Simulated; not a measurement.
**C3H10OSi: single point in a Gaussian basis, by script**

Aim: a single point in a Gaussian basis, for C3H10OSi, run from a script.

All numbers are computed with an electronic-structure code through its Python package. Level of theory: PBE0/def2-SVP.

### Step 1. The system

Bond lengths: C1–C2 1.485 Å, C2–C3 1.523 Å, C3–Si4 1.851 Å, Si4–O5 1.637 Å, C1–H6 1.137 Å, C1–H7 1.128 Å, C1–H8 1.032 Å, C2–H9 1.139 Å, C2–H10 1.094 Å, C3–H11 1.104 Å, C3–H12 1.154 Å, Si4–H13 1.405 Å, Si4–H14 1.571 Å, O5–H15 0.971 Å. Angles (14 of 25 angles, heavy atoms first): C1–C2–C3 111.4°, C2–C3–Si4 120.2°, C3–Si4–O5 114.7°, C1–C2–H9 106.8°, C1–C2–H10 111.9°, C3–C2–H9 110.4°, C3–C2–H10 111.6°, C2–C1–H6 111.4°, C2–C1–H7 108.7°, C2–C1–H8 114.1°, C2–C3–H11 108.8°, C2–C3–H12 106.0°, Si4–C3–H11 111.7°, Si4–C3–H12 104.6°.

The script holds or builds the structure itself.

### Step 2. The script

File energy_c3h10osi.py:

```python
"""Single point of C3H10OSi in a Gaussian basis."""

import sys

import dft


def main() -> None:
    geometry_ang = [
        ("C", (-1.3657, -0.0195, 1.2212)),
        ("C", (0.0598, 0.3809, 1.1143)),
        ("C", (0.8341, -0.5568, 0.1978)),
        ("Si", (0.6914, -0.3917, -1.6404)),
        ("O", (0.9136, 1.1265, -2.2106)),
        ("H", (-1.9215, 0.1599, 0.2462)),
        ("H", (-1.8863, 0.6832, 1.9344)),
        ("H", (-1.5084, -0.9908, 1.5389)),
        ("H", (0.4909, 0.3502, 2.1683)),
        ("H", (0.169, 1.425, 0.8063)),
        ("H", (0.6657, -1.5961, 0.5291)),
        ("H", (1.9508, -0.3691, 0.4207)),
        ("H", (1.4605, -1.3198, -2.363)),
        ("H", (-0.813, -0.7165, -1.9555)),
        ("H", (0.2373, 1.7839, -1.9783)),
    ]
    molecule = dft.Crystal.molecule()
    for symbol, xyz in geometry_ang:
        molecule = molecule.atom(symbol, xyz)

    calc = (
        molecule.calculation()
        .basis(gaussian="def2-SVP")
        .functional("PBE0")
        .scf(lower_state_search="light")
    )
    try:
        r = calc.run().report
    except dft.DftError as error:
        sys.exit(f"{type(error).__name__}: {error}")

    print("reference energy %16.6f eV" % r["reference_energy_ev"])
    print("total energy     %16.6f eV" % r["free_energy_ev"])
    print("occupied orbitals outside the frozen core (up, down):", r["n_occupied"], " frozen:", r["n_frozen"], " virtual:", r["n_virtual"])


if __name__ == "__main__":
    main()
```

### Step 3. Running it

Launch:

```sh
python energy_c3h10osi.py
```

Output:

```text
reference energy    -13183.620773 eV
total energy        -13183.620773 eV
occupied orbitals outside the frozen core (up, down): [25, 25]  frozen: 0  virtual: [99, 99]
```

It took 4.2 s on 1 thread of Arm Neoverse V2, shared host; peak memory 0.29 GiB.

### Step 4. What the engine kept of the run

The report of the run holds:

| item | value |
| --- | --- |
| SCF cycles in all | 17 |
| orbitals | 124 |
| total energy (eV) | -13183.62077 |

### Step 5. The same input on the command line

The engine's input of that run, saved to a file, gives the whole log.

File input.yaml:

```yaml
crystal:
  periodic: [false, false, false]
  atoms:
    - { symbol: C, position_ang: [-1.3657, -0.0195, 1.2212] }
    - { symbol: C, position_ang: [0.0598, 0.3809, 1.1143] }
    - { symbol: C, position_ang: [0.8341, -0.5568, 0.1978] }
    - { symbol: Si, position_ang: [0.6914, -0.3917, -1.6404] }
    - { symbol: O, position_ang: [0.9136, 1.1265, -2.2106] }
    - { symbol: H, position_ang: [-1.9215, 0.1599, 0.2462] }
    - { symbol: H, position_ang: [-1.8863, 0.6832, 1.9344] }
    - { symbol: H, position_ang: [-1.5084, -0.9908, 1.5389] }
    - { symbol: H, position_ang: [0.4909, 0.3502, 2.1683] }
    - { symbol: H, position_ang: [0.169, 1.425, 0.8063] }
    - { symbol: H, position_ang: [0.6657, -1.5961, 0.5291] }
    - { symbol: H, position_ang: [1.9508, -0.3691, 0.4207] }
    - { symbol: H, position_ang: [1.4605, -1.3198, -2.363] }
    - { symbol: H, position_ang: [-0.813, -0.7165, -1.9555] }
    - { symbol: H, position_ang: [0.2373, 1.7839, -1.9783] }
basis:
  gaussian: { orbitals: def2-SVP }
hamiltonian:
  xc: pbe0
scf:
  lower_state_search: light
```

Launch:

```sh
dft run input.yaml --threads 1 --pin off --max-ram 4096MiB --backend cpu --events-out ev --progress --plain --runs-dir out
```

Output:

```text
Warning: RAYON_NUM_THREADS=1 ignored (pool sized by the plan → 1); use --threads N
Engine: dft, aarch64-unknown-linux-gnu
Functional definition: PBE0
  parameter a = 0.25
  parameter kappa = 0.804
  parameter beta = 0.06672455060314922
  exchange = (1 - a)*pbe_x(kappa = kappa, mu = beta*pi^2/3) + a*exact_x
  correlation = pbe_c(beta = beta)
1393 factors; their error is unknown
mean field evaluation 1: about -13173.8794 eV, gradient 6.7e1 eV
mean field evaluation 2: about -13167.2043 eV, gradient 8.7e1 eV
mean field evaluation 4: about -13183.5572 eV, gradient 3.7e0 eV
mean field evaluation 8: about -13183.5834 eV, gradient 2.8e-2 eV
mean field evaluation 16: about -13183.6207 eV, gradient 2.9e-5 eV
mean field -13183.62074485 eV, -484.4891261940 hartree, gradient 2.9e-5 eV, S^2 0.000000; 0 other end points of the search recorded, 0 dependent functions left out
reference -13183.62077288 eV, -484.4891272241 hartree; 25, 25 occupied and 99, 99 virtual orbitals, 1393 factors
Total energy: -13183.62077288 eV, -484.4891272241 hartree
```

It took 3.8 s on 1 thread of Arm Neoverse V2, shared host; peak memory 0.23 GiB.

Script and command line differ by 0.000 meV in the energy.

### Step 6. What came out

| quantity | value |
| --- | --- |
| total energy | -13183.6208 eV |

**Reading.** The run converged in 17 cycles with 124 orbitals. The geometry is a force-field or estimated start, not a minimum of this method, and the basis set is short of its limit.
